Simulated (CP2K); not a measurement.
# CH9InSi2 (SMILES C[SiH2][InH][SiH3]) at PM3, part 2 of 2

CP2K 2026.2.

### Step 3. The distorted shape at the same level

gas.inp reads:

```
&GLOBAL
    PROJECT_NAME gas
    RUN_TYPE ENERGY
    PRINT_LEVEL MEDIUM
&END GLOBAL

&FORCE_EVAL
    METHOD QUICKSTEP
    &DFT
        &QS
            METHOD PM3
            EPS_DEFAULT 1.0E-10
            &SE
                &COULOMB
                    CUTOFF [angstrom] 50
                    RC_RANGE [angstrom] 0
                &END COULOMB
                &EXCHANGE
                    CUTOFF [angstrom] 50
                    RC_RANGE [angstrom] 0
                &END EXCHANGE
            &END SE
        &END QS
        # cluster boundary conditions
        &POISSON
            PERIODIC NONE
            POISSON_SOLVER ANALYTIC
        &END POISSON
        # self-consistent field
        &SCF
            SCF_GUESS ATOMIC
            EPS_SCF 1.0E-06
            MAX_SCF 40
            &OT
                MINIMIZER DIIS
                PRECONDITIONER FULL_ALL
            &END OT
            &OUTER_SCF
                EPS_SCF 1.0E-06
                MAX_SCF 10
            &END OUTER_SCF
        &END SCF
        &PRINT
            &MOMENTS
                PERIODIC F
                REFERENCE COM
                MAX_MOMENT 1
            &END MOMENTS
            &MO_CUBES
                NLUMO 5
                NHOMO -1
                WRITE_CUBE F
            &END MO_CUBES
            &HIRSHFELD OFF
            &END HIRSHFELD
        &END PRINT
    &END DFT
    # atoms, cell and kinds
    &SUBSYS
        # box in angstrom
        &CELL
            ABC 20.6 24.1 19.1
            PERIODIC NONE
        &END CELL
        &COORD
            C      0.088422     3.014372    -0.567816
            Si    -0.894598     1.521832     0.105314
            In     0.849282    -0.458938     0.066774
            Si     1.333392    -3.031468     0.335744
            H     -0.499038     3.927432    -0.600936
            H      0.962922     3.197282     0.054574
            H      0.446212     2.806282    -1.575066
            H     -1.421838     1.867732     1.450994
            H     -2.088488     1.317102    -0.756096
            H      2.470862     0.309392    -0.328726
            H      2.062322    -3.570748    -0.832326
            H      2.158582    -3.315968     1.530434
            H     -0.321090    -4.138970     0.525820
        &END COORD
        &TOPOLOGY
            &CENTER_COORDINATES
            &END CENTER_COORDINATES
        &END TOPOLOGY
    &END SUBSYS
&END FORCE_EVAL
```

Started as:

```sh
OMP_NUM_THREADS=1 cp2k.psmp -i gas.inp > gas.out 2>&1
```

Output:

```text
CP2K| version string:                                       CP2K version 2026.2
 CP2K| Input file name                                                   gas.inp

 GLOBAL| Basis set file name                                           BASIS_SET
 GLOBAL| Potential file name                                           POTENTIAL
 GLOBAL| Coordinate file name                                      __STD_INPUT__
 GLOBAL| Method name                                                        CP2K
 GLOBAL| Project name                                                        gas
 GLOBAL| Run type                                                         ENERGY
 GLOBAL| FFT library                                                       FFTW3
 GLOBAL| Diagonalization library                                       ScaLAPACK
 GLOBAL| Global print level                                               MEDIUM
 GLOBAL| Total number of message passing processes                             1
 GLOBAL| Number of threads for this process                                    1
 GLOBAL| CPU model name                                                  UNKNOWN

 CELL| Volume [angstrom^3]:                                          9482.386000
 CELL| Vector a [angstrom]:      20.600     0.000     0.000   |a| =    20.600000
 CELL| Vector b [angstrom]:       0.000    24.100     0.000   |b| =    24.100000
 CELL| Vector c [angstrom]:       0.000     0.000    19.100   |c| =    19.100000
 CELL| Angle (b,c), alpha [degree]:                                    90.000000
 CELL| Angle (a,c), beta  [degree]:                                    90.000000
 CELL| Angle (a,b), gamma [degree]:                                    90.000000
 CELL| Numerically orthorhombic:                                             YES
 CELL| Periodicity                                                          NONE

 GENERATE|  Preliminary Number of Bonds generated:                             0
 GENERATE|  Achieved consistency in connectivity generation.

                                   2008 - 2015

 SEMIEMPIRICAL|                             Coulomb Integral cutoff/taper values
 SEMIEMPIRICAL| Cutoff [a.u.]                                             94.486
 SEMIEMPIRICAL| Taper  [a.u.]                                             94.486
 SEMIEMPIRICAL| Range  [a.u.]                                              0.000

 SEMIEMPIRICAL|                            Exchange Integral cutoff/taper values
 SEMIEMPIRICAL| Cutoff [a.u.]                                             94.486
 SEMIEMPIRICAL| Taper  [a.u.]                                             94.486
 SEMIEMPIRICAL| Range  [a.u.]                                              0.000

 ATOMIC KIND INFORMATION

  1. Atomic kind: C                                     Number of atoms:       1

     Orbital Basis Set                                             Carbon_STO-6G

       Number of orbital shell sets:                                           2
       Number of orbital shells:                                               2
       Number of primitive Cartesian functions:                               12
       Number of Cartesian basis functions:                                    4
       Number of spherical basis functions:                                    4
       Norm type:                                                              2

     AE Potential information for                                         Carbon
       Gaussian exponent of the core charge distribution:               3.373250
       Electronic configuration (s p d ...):                       2   2   0   0

  2. Atomic kind: Si                                    Number of atoms:       2

     Orbital Basis Set                                            Silicon_STO-6G

       Number of orbital shell sets:                                           2
       Number of orbital shells:                                               2
       Number of primitive Cartesian functions:                               12
       Number of Cartesian basis functions:                                    4
       Number of spherical basis functions:                                    4
       Norm type:                                                              2

     AE Potential information for                                        Silicon
       Gaussian exponent of the core charge distribution:               1.623245
       Electronic configuration (s p d ...):                       2   2   0   0

  3. Atomic kind: In                                    Number of atoms:       1

     Orbital Basis Set                                             Indium_STO-6G

       Number of orbital shell sets:                                           2
       Number of orbital shells:                                               2
       Number of primitive Cartesian functions:                               12
       Number of Cartesian basis functions:                                    4
       Number of spherical basis functions:                                    4
       Norm type:                                                              2

     AE Potential information for                                         Indium
       Gaussian exponent of the core charge distribution:               0.964506
       Electronic configuration (s p d ...):                       2   1   0   0

  4. Atomic kind: H                                     Number of atoms:       9

     Orbital Basis Set                                           Hydrogen_STO-6G

       Number of orbital shell sets:                                           1
       Number of orbital shells:                                               1
       Number of primitive Cartesian functions:                                6
       Number of Cartesian basis functions:                                    1
       Number of spherical basis functions:                                    1
       Norm type:                                                              2

     AE Potential information for                                       Hydrogen
       Gaussian exponent of the core charge distribution:              12.500000
       Electronic configuration (s p d ...):                       1   0   0   0

 MOLECULE KIND INFORMATION

 All atoms are their own molecule, skipping detailed information

 TOTAL NUMBERS AND MAXIMUM NUMBERS

  Total number of            - Atomic kinds:                                   4
                             - Atoms:                                         13
                             - Shell sets:                                    17
                             - Shells:                                        17
                             - Primitive Cartesian functions:                102
                             - Cartesian basis functions:                     25
                             - Spherical basis functions:                     25

  Maximum angular momentum of the orbital basis functions:                     1

 MODULE QUICKSTEP: ATOMIC COORDINATES IN ANGSTROM

   Atom Kind Element         X             Y             Z       Z(eff)     Mass
      1    1 C     6     10.197235     15.170141      9.004500   4.0000  12.0107
      2    2 Si   14      9.214215     13.677601      9.677630   4.0000  28.0855
      3    3 In   49     10.958095     11.696831      9.639090   3.0000 114.8180
      4    2 Si   14     11.442205      9.124301      9.908060   4.0000  28.0855
      5    4 H     1      9.609775     16.083201      8.971380   1.0000   1.0079
      6    4 H     1     11.071735     15.353051      9.626890   1.0000   1.0079
[... 5 lines of this table left out ...]
     12    4 H     1     12.267395      8.839801     11.102750   1.0000   1.0079
     13    4 H     1      9.787723      8.016799     10.098136   1.0000   1.0079

 SCF PARAMETERS         Density guess:                                    ATOMIC
                        --------------------------------------------------------
                        max_scf:                                              40
                        max_scf_history:                                       0
                        max_diis:                                              4
                        --------------------------------------------------------
                        eps_scf:                                        1.00E-06
                        eps_scf_history:                                0.00E+00
                        eps_diis:                                       0.00E+00
                        eps_eigval:                                     1.00E-05
                        --------------------------------------------------------
                        level_shift [a.u.]:                             0.000000
                        --------------------------------------------------------
                        Outer loop SCF in use
                        No variables optimised in outer loop
                        eps_scf                                         1.00E-06
                        max_scf                                               10
                        No outer loop optimization
                        step_size                                       5.00E-01

 PW_GRID| Information for grid number                                          1
 PW_GRID| Cutoff [a.u.]                                                      1.0
 PW_GRID| spherical cutoff:                                                   NO
 PW_GRID|   Bounds   1             -9       8                Points:          18
 PW_GRID|   Bounds   2            -12      11                Points:          24
 PW_GRID|   Bounds   3             -9       8                Points:          18
 PW_GRID| Volume element (a.u.^3)   8.229         Volume (a.u.^3)     63990.3134
 PW_GRID| Grid span                                                    FULLSPACE

 POISSON| Solver                                                        ANALYTIC
 POISSON| Periodicity                                                       NONE

 Extrapolation method: initial_guess

 Number of electrons:                                                         24
 Number of occupied orbitals:                                                 12
 Number of molecular orbitals:                                                12

 Number of orbital functions:                                                 25
 Number of independent orbital functions:                                     25

 SCF WAVEFUNCTION OPTIMIZATION

  ----------------------------------- OT ---------------------------------------
  Minimizer      : DIIS                : direct inversion
                                         in the iterative subspace
                                         using   7 DIIS vectors
                                         safer DIIS on
  Preconditioner : FULL_ALL            : diagonalization, state selective
  Precond_solver : DEFAULT
  stepsize       :    0.15000000                  energy_gap     :    0.08000000
  eps_taylor     :   0.10000E-15                  max_taylor     :             4
  ----------------------------------- OT ---------------------------------------

  Step     Update method      Time    Convergence         Total energy    Change
  ------------------------------------------------------------------------------
     1 OT DIIS     0.15E+00    0.0     0.29414987       -12.6926936070 -1.27E+01
     2 OT DIIS     0.15E+00    0.0     0.30280386       -14.5676188636 -1.87E+00
     3 OT DIIS     0.15E+00    0.0     0.16608859       -15.7952861631 -1.23E+00
     4 OT DIIS     0.15E+00    0.0     0.12019470       -16.2968555063 -5.02E-01
     5 OT DIIS     0.15E+00    0.0     0.13956922       -16.4132495823 -1.16E-01
     6 OT DIIS     0.15E+00    0.0     0.06977577       -16.5838427801 -1.71E-01
[... 32 lines of this table left out ...]
    39 OT DIIS     0.15E+00    0.0     0.00010681       -16.6618746524 -2.61E-06
    40 OT DIIS     0.15E+00    0.0     0.00012246       -16.6618752220 -5.70E-07

  Leaving inner SCF loop after reaching    40 steps.

  Core-core repulsion energy [eV]:                           1006.68606623565449
  Core Hamiltonian energy [eV]:                              -619.78975342755928
  Two-electron integral energy [eV]:                        -1680.57799048642073
  Electronic energy [eV]:                                   -1460.07874867076953

  Total energy [eV]:                                         -453.39268243511515

  Atomic reference energy [eV]:                               456.10156722582155
  Heat of formation [kcal/mol]:                                62.46837223654602

  outer SCF iter =    1 RMS gradient =   0.12E-03 energy =        -16.6618752220

  ----------------------------------- OT ---------------------------------------
  Minimizer      : DIIS                : direct inversion
                                         in the iterative subspace
                                         using   7 DIIS vectors
                                         safer DIIS on
  Preconditioner : FULL_ALL            : diagonalization, state selective
  Precond_solver : DEFAULT
  stepsize       :    0.15000000                  energy_gap     :    0.08000000
  eps_taylor     :   0.10000E-15                  max_taylor     :             4
  ----------------------------------- OT ---------------------------------------

  Step     Update method      Time    Convergence         Total energy    Change
  ------------------------------------------------------------------------------
     1 OT DIIS     0.15E+00    0.0     0.00012120       -16.6618760624 -8.40E-07
     2 OT DIIS     0.15E+00    0.0     0.00007597       -16.6618765974 -5.35E-07
     3 OT DIIS     0.15E+00    0.0     0.00002132       -16.6618769617 -3.64E-07
     4 OT DIIS     0.15E+00    0.0     0.00000461       -16.6618769977 -3.60E-08
     5 OT DIIS     0.15E+00    0.0     0.00000094       -16.6618769992 -1.54E-09

  *** SCF run converged in     5 steps ***

  Core-core repulsion energy [eV]:                           1006.68606623565449
  Core Hamiltonian energy [eV]:                              -619.78850180791778
  Two-electron integral energy [eV]:                        -1680.58059044900415
  Electronic energy [eV]:                                   -1460.07879703241974

  Total energy [eV]:                                         -453.39273079676525

  Atomic reference energy [eV]:                               456.10156722582155
  Heat of formation [kcal/mol]:                                62.46725699031188

  outer SCF iter =    2 RMS gradient =   0.94E-06 energy =        -16.6618769992
  outer SCF loop converged in   2 iterations or   45 steps

 POPULATION ANALYSIS

  # Atom   Element   Kind        Atomic population                    Net charge
       1      C         1                 4.224541                     -0.224541
       2      Si        2                 3.585207                      0.414793
       4      Si        2                 3.632074                      0.367926
       3      In        3                 3.425173                     -0.425173
       5      H         4                 0.944780                      0.055220
       6      H         4                 0.939983                      0.060017
[... 5 lines of this table left out ...]
      12      H         4                 1.066301                     -0.066301
      13      H         4                 1.033416                     -0.033416
 # Total charge                          24.000000                     -0.000000

 SE_DIPOLE| Dipole type                                             non-periodic
 SE_DIPOLE| Moment [a.u.]           0.13439340      -0.10460998      -0.01606451
 SE_DIPOLE| Moment [Debye]          0.34159392      -0.26589202      -0.04083190
 SE_DIPOLE| Derivative [a.u.]       0.00000000       0.00000000       0.00000000

 *** WARNING in qs_scf_post_se.F:140 :: Printing of MO cube files not ***
 *** implemented for Semi-Empirical method.                           ***

 ENERGY| Total FORCE_EVAL ( QS ) energy [hartree]            -16.661876999229683

 MEMORY| Estimated peak process memory [MiB]                                 139

 -------------------------------------------------------------------------------
 ----                             MULTIGRID INFO                            ----
 -------------------------------------------------------------------------------
 total grid count     :          1806              cutoff [a.u.]            1.00

 -------------------------------------------------------------------------------
 -                                                                             -
 -                                T I M I N G                                  -
 -                                                                             -
 -------------------------------------------------------------------------------
 SUBROUTINE                       CALLS  ASD         SELF TIME        TOTAL TIME
                                MAXIMUM       AVERAGE  MAXIMUM  AVERAGE  MAXIMUM
 CP2K                                 1  1.0    0.003    0.003    0.557    0.557
 qs_energies                          1  2.0    0.000    0.000    0.546    0.546
 scf_env_do_scf                       1  3.0    0.000    0.000    0.542    0.542
 scf_env_do_scf_inner_loop           45  4.0    0.002    0.002    0.528    0.528
 qs_scf_new_mos                      45  5.0    0.000    0.000    0.480    0.480
 qs_scf_loop_do_ot                   45  6.0    0.000    0.000    0.480    0.480
 ot_scf_mini                         45  7.0    0.001    0.001    0.457    0.457
 dbcsr_multiply_generic             981 10.3    0.024    0.024    0.418    0.418
 ot_mini                             45  8.0    0.000    0.000    0.316    0.316
 qs_ot_get_derivative                45  9.0    0.000    0.000    0.242    0.242
 make_m2s                          1962 11.3    0.014    0.014    0.181    0.181
 qs_ot_get_derivative_diag           39 10.0    0.001    0.001    0.168    0.168
 multiply_cannon                    981 11.3    0.066    0.066    0.114    0.114
 qs_ot_get_p                         47  7.9    0.000    0.000    0.102    0.102
 make_images                       1962 12.3    0.036    0.036    0.100    0.100
 -------------------------------------------------------------------------------

 -------------------------------------------------------------------------------
```

Wall time 0.93 s (1 thread of Arm Neoverse N1, shared host); peak memory 0.14 GiB.

### Step 4. Summary of results

What follows sums up all 2 parts.

At PM3:

```
                                                           quantity          value
                                          first shape: total energy   -16.71219 Eh
                                         first shape: dipole moment         0.44 D
                                     first shape: heat of formation  30.9 kcal/mol
                                      distorted shape: total energy   -16.66188 Eh
                                     distorted shape: dipole moment         0.43 D
                                 distorted shape: heat of formation  62.5 kcal/mol
energy change with the Si4–H13 bond stretched from 1.482 to 2.000 Å       1.369 eV
```

With the Si4–H13 bond stretched from 1.482 to 2.000 Å the energy rises by 1.37 eV (32 kcal/mol). The first shape isn't relaxed at this level, so the change isn't measured from a minimum.
